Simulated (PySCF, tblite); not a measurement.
# C₈H₉NO: deprotonation

Wanted: deprotonation for C₈H₉NO (`CC(=O)c1ccc(N)cc1`).

Programs: tblite 0.8.0 and PySCF 2.14.0, with routines of our own; each step states its level. All values are computed. Atoms count from 0.

### 1 The system as given

19 atoms, charge 0, multiplicity 1; geometry from: start built from the parent or by distance geometry.

### 2 Geometry optimisation with GFN2-xTB

What the job is given:

```
{"job": {"kind": "relax", "xc": "GFN2-xTB", "basis": "xTB"}, "charge": 0, "multiplicity": 1}
C     -3.158400     0.584100    -0.010200
C     -2.142700    -0.308400    -0.511900
O     -2.459000    -1.299400    -1.235600
C     -0.713300    -0.181800    -0.200200
C      0.157200    -1.131000    -0.695900
C      1.515000    -1.070800    -0.460100
C      2.051800    -0.064400     0.333300
N      3.480100    -0.007000     0.610600
C      1.186900     0.854700     0.871100
C     -0.196200     0.796800     0.619000
H     -3.402200     1.318200    -0.824300
H     -2.887400     1.088200     0.945100
H     -4.115800    -0.024100     0.165900
H     -0.172100    -1.937800    -1.346800
H      2.205300    -1.787000    -0.867500
H      3.975300     0.889200     0.581500
H      3.980900    -0.909600     0.848100
H      1.541800     1.650200     1.497700
H     -0.866800     1.558500     1.053300
```

Command:

```sh
OMP_NUM_THREADS=1 python redox_run.py task.json out
```

This one command runs all jobs of the session in turn.

The program printed:

```text
step      E/eV     max force
  0    -779.73737    4.567
  1    -780.05414    4.077
  2    -780.19957    1.081
  3    -780.24945    0.567
  4    -780.28582    0.453
  5    -780.30405    0.469
  6    -780.32102    0.423
  7    -780.33578    0.372
  8    -780.35913    0.430
  9    -780.38730    0.573
 10    -780.41815    0.615
 11    -780.44985    0.516
 12    -780.47398    0.492
 13    -780.50387    0.408
 14    -780.52724    0.463
 15    -780.53524    0.689
 16    -780.54652    0.399
 17    -780.55465    0.208
 18    -780.56282    0.115
 19    -780.56805    0.124
 20    -780.57097    0.127
 21    -780.57396    0.135
 22    -780.57663    0.122
 23    -780.57858    0.092
 24    -780.58004    0.092
 25    -780.58142    0.085
 26    -780.58268    0.084
 27    -780.58378    0.096
 28    -780.58486    0.084
 29    -780.58602    0.077
 30    -780.58704    0.088
 31    -780.58772    0.086
 32    -780.58822    0.080
 33    -780.58887    0.069
 34    -780.58984    0.070
 35    -780.59097    0.083
 36    -780.59194    0.085
 37    -780.59281    0.079
 38    -780.59394    0.076
 39    -780.59553    0.106
 40    -780.59741    0.120
 41    -780.59925    0.105
 42    -780.60105    0.094
 43    -780.60308    0.102
 44    -780.60563    0.108
 45    -780.60808    0.142
 46    -780.60886    0.269
 47    -780.61190    0.130
 48    -780.61412    0.089
 49    -780.61735    0.091
 50    -780.61966    0.092
 51    -780.62103    0.080
 52    -780.62207    0.073
 53    -780.62295    0.094
 54    -780.62402    0.086
 55    -780.62495    0.078
 56    -780.62565    0.040
 57    -780.62590    0.040
 58    -780.62630    0.043
 59    -780.62650    0.044
 60    -780.62667    0.029
 61    -780.62678    0.026
 62    -780.62688    0.023
 63    -780.62698    0.023
 64    -780.62707    0.024
 65    -780.62716    0.021
 66    -780.62726    0.026
 67    -780.62735    0.026
 68    -780.62743    0.023
 69    -780.62752    0.020
 70    -780.62759    0.018
 71    -780.62764    0.015
 72    -780.62766    0.011
 73    -780.62769    0.011
 74    -780.62771    0.011
 75    -780.62774    0.009
```

Step by step: (not every step is listed)

| step | energy from step 0 (eV) | largest force (eV/Å) |
| --- | --- | --- |
| 0 | 0.0000 | 4.5667 |
| 1 | -0.3168 | 4.0769 |
| 2 | -0.4622 | 1.0811 |
| 3 | -0.5121 | 0.5671 |
| 4 | -0.5484 | 0.4530 |
| 5 | -0.5667 | 0.4695 |
| 6 | -0.5836 | 0.4231 |
| 7 | -0.5984 | 0.3717 |
| 8 | -0.6218 | 0.4296 |
| 14 | -0.7899 | 0.4628 |
| 20 | -0.8336 | 0.1273 |
| 26 | -0.8453 | 0.0844 |
| 32 | -0.8508 | 0.0796 |
| 38 | -0.8566 | 0.0761 |
| 44 | -0.8683 | 0.1079 |
| 50 | -0.8823 | 0.0916 |
| 56 | -0.8883 | 0.0402 |
| 62 | -0.8895 | 0.0230 |
| 68 | -0.8901 | 0.0230 |
| 70 | -0.8902 | 0.0184 |
| 71 | -0.8903 | 0.0154 |
| 72 | -0.8903 | 0.0110 |
| 73 | -0.8903 | 0.0106 |
| 74 | -0.8903 | 0.0108 |
| 75 | -0.8904 | 0.0091 |

Close pairs (by a distance rule), those that changed most:

| bond | before (Å) | after (Å) | change (Å) |
| --- | --- | --- | --- |
| C6–N7 | 1.456 | 1.369 | -0.087 |
| C0–C1 | 1.442 | 1.513 | +0.071 |
| C0–H12 | 1.148 | 1.087 | -0.061 |
| N7–H16 | 1.059 | 1.006 | -0.054 |
| C1–O2 | 1.267 | 1.214 | -0.053 |
| C0–H10 | 1.123 | 1.088 | -0.035 |
| C8–C9 | 1.407 | 1.376 | -0.031 |
| C6–C8 | 1.372 | 1.399 | +0.027 |

The end geometry stands in the next job.

### 3 Infrared spectrum with GFN2-xTB

What the job is given:

```
{"job": {"kind": "ir", "xc": "GFN2-xTB", "basis": "xTB"}, "charge": 0, "multiplicity": 1}
C     -3.100459     0.590052     0.034997
C     -2.136480    -0.426690    -0.535759
O     -2.529471    -1.341850    -1.230715
C     -0.709149    -0.258526    -0.207441
C      0.189013    -1.235943    -0.650312
C      1.532633    -1.149569    -0.377812
C      2.035846    -0.068836     0.354596
N      3.361320    -0.005813     0.690089
C      1.143607     0.916683     0.790509
C     -0.201837     0.822532     0.517173
H     -2.877191     1.578450    -0.361447
H     -3.018952     0.619997     1.119125
H     -4.114673     0.315525    -0.244059
H     -0.204997    -2.067302    -1.215622
H      2.212595    -1.913839    -0.726662
H      3.725643     0.874074     1.013184
H      4.003078    -0.594895     0.187831
H      1.526884     1.759375     1.348787
H     -0.857018     1.605078     0.866882
```

The program printed:

```text
mode    cm-1     km/mol
  1      43.0      4.45
  2      94.8      0.26
  3     188.2      3.65
  4     191.6      1.06
  5     264.4      1.28
  6     332.9      2.38
  7     361.4      4.80
  8     363.8      0.69
  9     416.1    405.23
 10     421.8     18.94
 11     450.0      7.91
 12     466.7      5.66
 13     559.4     15.34
 14     573.3      4.45
 15     608.8      0.24
 16     680.5      8.37
 17     705.4      3.84
 18     806.7     33.78
 19     856.2      0.61
 20     861.3      3.10
 21     907.6      0.05
 22     924.3      0.36
 23     977.1     36.97
 24     987.6     18.03
 25    1004.8      0.74
 26    1011.0      8.23
 27    1093.9     24.55
 28    1143.3      2.91
 29    1193.7    105.04
 30    1257.6    178.06
 31    1277.1     10.23
 32    1327.2    273.42
 33    1349.7     12.24
 34    1364.3     29.30
 35    1430.6      4.79
 36    1464.1      6.59
 37    1470.8      8.85
 38    1475.5     35.88
 39    1520.3     83.99
 40    1561.8     12.21
 41    1603.7    504.86
 42    1711.3    335.29
 43    3024.2     13.55
 44    3030.4     10.50
 45    3052.6     17.50
 46    3068.5     39.86
 47    3072.1     33.18
 48    3096.6     18.88
 49    3099.5     25.08
 50    3474.7     14.80
 51    3532.3      2.09
ZPE 393.302  H(298)-E 420.914  G(298)-E 304.134 kJ/mol  S 391.68 J/(mol K)
```

The strongest bands and the atoms that carry them (share of the mass-weighted mode):

| cm⁻¹ | km/mol | atoms |
| --- | --- | --- |
| 416 | 405.2 | H15 52 %, H16 25 %, N7 18 % |
| 1194 | 105.0 | H17 31 %, H18 29 %, H13 17 %, H14 11 % |
| 1258 | 178.1 | C1 32 %, C3 22 %, H14 16 % |
| 1327 | 273.4 | C6 29 %, C3 12 % |
| 1520 | 84.0 | C6 23 %, N7 16 %, C4 12 %, H16 11 % |
| 1604 | 504.9 | C5 23 %, C8 20 %, C4 17 %, C9 16 % |
| 1711 | 335.3 | C1 60 %, O2 36 % |
| 3068 | 39.9 | H17 80 % |

### 4 Relaxing the molecule at PBE0-D3(BJ)/ma-def2-SVP

Settings changed since step 3:

```diff
@@ -1,2 +1,2 @@
-{"job": {"kind": "ir", "xc": "GFN2-xTB", "basis": "xTB"}, "charge": 0, "multiplicity": 1}
+{"job": {"xc": "PBE0", "basis": "ma-def2-SVP", "d3": "d3bj", "grid": 1, "kind": "geom"}, "charge": 0, "multiplicity": 1}
 C     -3.100459     0.590052     0.034997
```

The program printed:

```text
step   0  E = -439.46234304  max force = 0.009121
step   1  E = -439.46391957  max force = 0.002171
step   2  E = -439.46394845  max force = 0.000257
step   3  E = -439.46395271  max force = 0.000112
optimisation converged
```

It took 95 s on 1 thread of Arm Neoverse V1, shared host; peak memory 1 GiB.

The steps of the relaxation:

| step | energy from step 0 (eV) | largest force component (eV/Å) |
| --- | --- | --- |
| 0 | 0.0000 | 0.4690 |
| 1 | -0.0429 | 0.1116 |
| 2 | -0.0437 | 0.0132 |
| 3 | -0.0438 | 0.0058 |

Distances of close pairs at the start and the end, largest changes first:

| bond | before (Å) | after (Å) | change (Å) |
| --- | --- | --- | --- |
| C0–H11 | 1.088 | 1.101 | +0.013 |
| C9–H18 | 1.079 | 1.092 | +0.013 |
| C0–H10 | 1.088 | 1.101 | +0.013 |
| C4–H13 | 1.080 | 1.092 | +0.013 |
| C5–H14 | 1.081 | 1.093 | +0.013 |
| C8–H17 | 1.081 | 1.093 | +0.012 |
| C8–C9 | 1.376 | 1.387 | +0.011 |
| C5–C6 | 1.399 | 1.410 | +0.011 |

The end geometry stands in the next job.

| at the end point | value |
| --- | --- |
| point group (found at 0.08 Å tolerance) | C1 |
| rotational constants (GHz, main isotopes) | 3.658, 0.792, 0.654 |
| dipole moment (D) | 5.24 |

### 5 Single point (C8H9NO): wB97X-D3(BJ)/ma-def2-SVP

Geometry: PBE0-D3(BJ)/ma-def2-SVP.

What the job is given:

```
{"job": {"kind": "sp", "xc": "wB97X", "basis": "ma-def2-SVP", "d3": "d3bj", "grid": 2}, "charge": 0, "multiplicity": 1}
C     -3.123471     0.614899    -0.001635
C     -2.154977    -0.426882    -0.511334
O     -2.553481    -1.368924    -1.170617
C     -0.713557    -0.273590    -0.189692
C      0.188784    -1.247043    -0.647974
C      1.542812    -1.156629    -0.380938
C      2.056189    -0.073994     0.362174
N      3.393043     0.002923     0.656632
C      1.156397     0.904416     0.824490
C     -0.199728     0.800882     0.551232
H     -2.875900     1.610594    -0.401179
H     -3.087563     0.682905     1.096571
H     -4.137623     0.341032    -0.315606
H     -0.211090    -2.083615    -1.225520
H      2.225078    -1.929533    -0.745062
H      3.769181     0.875666     0.997258
H      4.038698    -0.581788     0.146148
H      1.532514     1.750320     1.405816
H     -0.866466     1.580198     0.925939
```

The program printed:

```text
coarse grid: 16416 points
cycle   1  E = -439.9197643878  dE =  2.189e+00  |g| = 8.224e-01  |ddm| = 1.199e+01
cycle   2  E = -439.8254256857  dE =  9.434e-02  |g| = 1.174e+00  |ddm| = 1.164e+01
cycle   3  E = -440.0813060631  dE = -2.559e-01  |g| = 7.421e-02  |ddm| = 9.167e+00
cycle   4  E = -440.0828095591  dE = -1.503e-03  |g| = 4.604e-02  |ddm| = 6.044e-01
cycle   5  E = -440.0834017950  dE = -5.922e-04  |g| = 1.270e-02  |ddm| = 2.803e-01
cycle   6  E = -440.0834646339  dE = -6.284e-05  |g| = 4.772e-03  |ddm| = 1.114e-01
cycle   7  E = -440.0834776178  dE = -1.298e-05  |g| = 1.928e-03  |ddm| = 5.168e-02
cycle   8  E = -440.0834801167  dE = -2.499e-06  |g| = 5.797e-04  |ddm| = 2.853e-02
final grid: 160216 points
cycle   9  E = -440.1396484551  dE = -2.636e-05  |g| = 5.465e-03  |ddm| = 1.901e-01
cycle  10  E = -440.1396454680  dE =  2.987e-06  |g| = 7.118e-03  |ddm| = 5.227e-02
cycle  11  E = -440.1396546991  dE = -9.231e-06  |g| = 4.932e-04  |ddm| = 2.640e-02
cycle  12  E = -440.1396547559  dE = -5.673e-08  |g| = 2.215e-04  |ddm| = 2.894e-03
cycle  13  E = -440.1396547731  dE = -1.723e-08  |g| = 6.809e-05  |ddm| = 1.620e-03
cycle  14  E = -440.1396547748  dE = -1.676e-09  |g| = 2.167e-05  |ddm| = 3.356e-04
converged SCF energy = -440.1396547748
```

It took 20 s on 1 thread of Arm Neoverse V1, shared host; peak memory 1.1 GiB.

### 6 Relaxing the molecule with GFN2-xTB

This step treats C₈H₈NO−, `CC([O-])=C1C=CC(=N)C=C1`.

What the job is given:

```
{"job": {"kind": "relax", "xc": "GFN2-xTB", "basis": "xTB"}, "charge": -1, "multiplicity": 1}
C     -3.107200     0.608800    -0.006900
C     -2.165700    -0.418200    -0.534300
O     -2.536000    -1.376500    -1.167400
C     -0.716100    -0.259000    -0.210300
C      0.185600    -1.250900    -0.636600
C      1.531800    -1.158400    -0.389700
C      2.056600    -0.068200     0.351200
N      3.404500     0.011900     0.661700
C      1.165400     0.897600     0.823300
C     -0.209100     0.798200     0.556500
H     -2.882800     1.606600    -0.408100
H     -3.096000     0.676200     1.096400
H     -4.148800     0.343400    -0.299000
H     -0.203700    -2.085500    -1.234400
H      2.217600    -1.912600    -0.744600
H      4.032300    -0.579900     0.167200
H      1.533700     1.756500     1.408800
H     -0.870000     1.568800     0.922400
```

The program printed:

```text
step      E/eV     max force
  0    -771.83011    4.401
  1    -772.15659    1.880
  2    -772.24582    0.776
  3    -772.26801    0.564
  4    -772.30479    0.435
  5    -772.31341    0.228
  6    -772.31852    0.185
  7    -772.32242    0.192
  8    -772.32489    0.152
  9    -772.32636    0.085
 10    -772.32752    0.072
 11    -772.32832    0.074
 12    -772.32879    0.045
 13    -772.32912    0.049
 14    -772.32944    0.047
 15    -772.32977    0.053
 16    -772.33007    0.048
 17    -772.33038    0.052
 18    -772.33066    0.044
 19    -772.33088    0.030
 20    -772.33101    0.027
 21    -772.33111    0.025
 22    -772.33121    0.029
 23    -772.33130    0.022
 24    -772.33138    0.025
 25    -772.33146    0.020
 26    -772.33152    0.019
 27    -772.33157    0.021
 28    -772.33161    0.019
 29    -772.33166    0.017
 30    -772.33171    0.017
 31    -772.33175    0.013
 32    -772.33177    0.013
 33    -772.33180    0.012
 34    -772.33181    0.009
```

Relaxation path: (not every step is listed)

| step | energy from step 0 (eV) | largest force (eV/Å) |
| --- | --- | --- |
| 0 | 0.0000 | 4.4008 |
| 1 | -0.3265 | 1.8800 |
| 2 | -0.4157 | 0.7764 |
| 3 | -0.4379 | 0.5638 |
| 4 | -0.4747 | 0.4347 |
| 5 | -0.4833 | 0.2281 |
| 6 | -0.4884 | 0.1847 |
| 7 | -0.4923 | 0.1919 |
| 8 | -0.4948 | 0.1520 |
| 10 | -0.4974 | 0.0722 |
| 12 | -0.4987 | 0.0451 |
| 14 | -0.4993 | 0.0473 |
| 16 | -0.5000 | 0.0475 |
| 18 | -0.5005 | 0.0439 |
| 20 | -0.5009 | 0.0269 |
| 22 | -0.5011 | 0.0292 |
| 24 | -0.5013 | 0.0252 |
| 26 | -0.5014 | 0.0193 |
| 28 | -0.5015 | 0.0191 |
| 29 | -0.5016 | 0.0166 |
| 30 | -0.5016 | 0.0168 |
| 31 | -0.5016 | 0.0130 |
| 32 | -0.5017 | 0.0132 |
| 33 | -0.5017 | 0.0116 |
| 34 | -0.5017 | 0.0091 |

Close pairs (by a distance rule), those that changed most:

| bond | before (Å) | after (Å) | change (Å) |
| --- | --- | --- | --- |
| C6–N7 | 1.386 | 1.304 | -0.081 |
| C1–C3 | 1.494 | 1.426 | -0.068 |
| C8–C9 | 1.404 | 1.357 | -0.046 |
| C0–C1 | 1.490 | 1.533 | +0.043 |
| C6–C8 | 1.396 | 1.435 | +0.038 |
| C1–O2 | 1.207 | 1.240 | +0.033 |
| N7–H15 | 0.994 | 1.025 | +0.030 |
| C0–H12 | 1.114 | 1.089 | -0.025 |

The next job starts from the end point, and lists it.

### 7 Vibrational analysis with GFN2-xTB

What the job is given:

```
{"job": {"kind": "ir", "xc": "GFN2-xTB", "basis": "xTB"}, "charge": -1, "multiplicity": 1}
C     -3.084324     0.622142     0.009993
C     -2.114253    -0.444597    -0.510959
O     -2.579603    -1.382966    -1.174310
C     -0.731892    -0.286765    -0.199255
C      0.201845    -1.249129    -0.659059
C      1.529962    -1.149778    -0.404570
C      2.084837    -0.057559     0.349314
N      3.347280     0.112712     0.630185
C      1.126240     0.904765     0.811664
C     -0.201029     0.792007     0.551665
H     -2.832120     1.599371    -0.398264
H     -3.046369     0.675554     1.096602
H     -4.095104     0.359076    -0.298292
H     -0.190425    -2.080617    -1.232869
H      2.216473    -1.908049    -0.774876
H      3.920619    -0.642573     0.241760
H      1.509433     1.739438     1.385539
H     -0.869431     1.555776     0.931861
```

The program printed:

```text
mode    cm-1     km/mol
  1      74.6      0.52
  2      91.9     13.33
  3     181.1      0.68
  4     191.7      7.44
  5     237.1      0.20
  6     336.6      1.61
  7     373.2      0.82
  8     389.4      5.89
  9     438.3      0.05
 10     458.3      0.17
 11     549.3     31.87
 12     560.6      6.21
 13     603.5      1.13
 14     672.1      3.40
 15     708.8      8.12
 16     742.2     57.40
 17     799.7     17.80
 18     831.5      3.47
 19     848.9      4.74
 20     907.7      0.07
 21     919.6      1.13
 22     956.2     43.44
 23     976.9     17.76
 24     978.7     23.68
 25    1068.5     18.44
 26    1114.4     11.60
 27    1181.8     51.83
 28    1198.6     56.18
 29    1296.1     18.50
 30    1300.8    149.46
 31    1357.9     11.27
 32    1368.0     52.32
 33    1417.1    223.70
 34    1473.1      8.02
 35    1491.5     31.79
 36    1494.5      1.19
 37    1526.6     46.97
 38    1562.8    288.07
 39    1607.3   1357.32
 40    1644.0     43.87
 41    2979.0    139.02
 42    3004.7     53.12
 43    3007.5     13.55
 44    3019.1     83.84
 45    3022.3     51.44
 46    3036.9    124.97
 47    3045.3    110.94
 48    3235.3    200.38
ZPE 360.560  H(298)-E 386.839  G(298)-E 272.251 kJ/mol  S 384.33 J/(mol K)
```

Which atoms move in the most intense modes:

| cm⁻¹ | km/mol | atoms |
| --- | --- | --- |
| 1301 | 149.5 | C1 28 %, C3 23 %, H14 13 % |
| 1417 | 223.7 | C3 24 % |
| 1563 | 288.1 | C6 50 %, N7 22 % |
| 1607 | 1357.3 | C1 39 %, O2 17 % |
| 2979 | 139.0 | H14 91 % |
| 3037 | 125.0 | H13 87 % |
| 3045 | 110.9 | H16 70 %, H17 18 % |
| 3235 | 200.4 | H15 94 % |

### 8 Relaxing the molecule at PBE0-D3(BJ)/ma-def2-SVP

This step treats C₈H₈NO−, `CC([O-])=C1C=CC(=N)C=C1`.

Settings changed since step 7:

```diff
@@ -1,2 +1,2 @@
-{"job": {"kind": "ir", "xc": "GFN2-xTB", "basis": "xTB"}, "charge": -1, "multiplicity": 1}
+{"job": {"xc": "PBE0", "basis": "ma-def2-SVP", "d3": "d3bj", "grid": 1, "kind": "geom"}, "charge": -1, "multiplicity": 1}
 C     -3.084324     0.622142     0.009993
```

The program printed:

```text
step   0  E = -438.88927022  max force = 0.015655
step   1  E = -438.89134891  max force = 0.001746
step   2  E = -438.89137044  max force = 0.000328
step   3  E = -438.89136400  max force = 0.001205
step   4  E = -438.89137013  max force = 0.001219
step   5  E = -438.89138077  max force = 0.000270
optimisation converged
```

Run time: 2.2 min. Hardware: 1 thread of Arm Neoverse V1, shared host; peak memory 0.97 GiB.

Relaxation path:

| step | energy from step 0 (eV) | largest force component (eV/Å) |
| --- | --- | --- |
| 0 | 0.0000 | 0.8050 |
| 1 | -0.0566 | 0.0898 |
| 2 | -0.0571 | 0.0169 |
| 3 | -0.0570 | 0.0620 |
| 4 | -0.0571 | 0.0627 |
| 5 | -0.0574 | 0.0139 |

Close pairs (by a distance rule), those that changed most:

| bond | before (Å) | after (Å) | change (Å) |
| --- | --- | --- | --- |
| C1–C3 | 1.426 | 1.442 | +0.017 |
| C5–C6 | 1.438 | 1.454 | +0.015 |
| C6–C8 | 1.435 | 1.450 | +0.015 |
| C4–C5 | 1.356 | 1.371 | +0.015 |
| C8–C9 | 1.357 | 1.372 | +0.014 |
| C0–H11 | 1.089 | 1.102 | +0.013 |
| C0–H10 | 1.089 | 1.101 | +0.013 |
| C9–H17 | 1.084 | 1.095 | +0.011 |

The end geometry stands in the next job.

| at the end point | value |
| --- | --- |
| rotational constants (GHz, main isotopes) | 3.646, 0.808, 0.664 |

### 9 Single point (C8H8NO−, CC([O-])=C1C=CC(=N)C=C1): wB97X-D3(BJ)/ma-def2-SVP

Geometry: PBE0-D3(BJ)/ma-def2-SVP.

What the job is given:

```
{"job": {"kind": "sp", "xc": "wB97X", "basis": "ma-def2-SVP", "d3": "d3bj", "grid": 2}, "charge": -1, "multiplicity": 1}
C     -3.094164     0.659225     0.105391
C     -2.160621    -0.434028    -0.407732
O     -2.668264    -1.398086    -0.995720
C     -0.744330    -0.285540    -0.177944
C      0.162688    -1.274274    -0.649193
C      1.516112    -1.183011    -0.450803
C      2.130381    -0.073675     0.259901
N      3.416343     0.070504     0.487998
C      1.187246     0.922548     0.729232
C     -0.163545     0.814077     0.517638
H     -2.832463     1.644435    -0.311433
H     -3.044487     0.744872     1.202603
H     -4.120621     0.403182    -0.188272
H     -0.263694    -2.126330    -1.187220
H      2.178243    -1.968453    -0.834347
H      3.914280    -0.726827     0.083237
H      1.601834     1.778049     1.269661
H     -0.811491     1.607059     0.904162
```

The program printed:

```text
coarse grid: 15800 points
cycle   1  E = -439.3075258561  dE =  1.970e+00  |g| = 9.086e-01  |ddm| = 9.512e+00
cycle   2  E = -439.2026948370  dE =  1.048e-01  |g| = 1.254e+00  |ddm| = 1.712e+01
cycle   3  E = -439.5011992794  dE = -2.985e-01  |g| = 1.020e-01  |ddm| = 1.331e+01
cycle   4  E = -439.5035945262  dE = -2.395e-03  |g| = 5.555e-02  |ddm| = 6.351e-01
cycle   5  E = -439.5043586236  dE = -7.641e-04  |g| = 1.632e-02  |ddm| = 4.923e-01
cycle   6  E = -439.5044333034  dE = -7.468e-05  |g| = 5.816e-03  |ddm| = 1.035e-01
cycle   7  E = -439.5044489643  dE = -1.566e-05  |g| = 2.266e-03  |ddm| = 8.117e-02
cycle   8  E = -439.5044517246  dE = -2.760e-06  |g| = 8.530e-04  |ddm| = 3.247e-02
final grid: 154840 points
cycle   9  E = -439.5615597231  dE = -2.462e-05  |g| = 5.664e-03  |ddm| = 1.792e-01
cycle  10  E = -439.5615560765  dE =  3.647e-06  |g| = 7.446e-03  |ddm| = 7.163e-02
cycle  11  E = -439.5615663749  dE = -1.030e-05  |g| = 4.242e-04  |ddm| = 4.110e-02
cycle  12  E = -439.5615664218  dE = -4.695e-08  |g| = 2.259e-04  |ddm| = 2.853e-03
cycle  13  E = -439.5615664380  dE = -1.614e-08  |g| = 7.555e-05  |ddm| = 1.454e-03
cycle  14  E = -439.5615664401  dE = -2.086e-09  |g| = 2.606e-05  |ddm| = 4.216e-04
converged SCF energy = -439.5615664401
```

Wall time 18 s (1 thread of Arm Neoverse V1, shared host); peak memory 1.1 GiB.

[end of part 1 of 4]
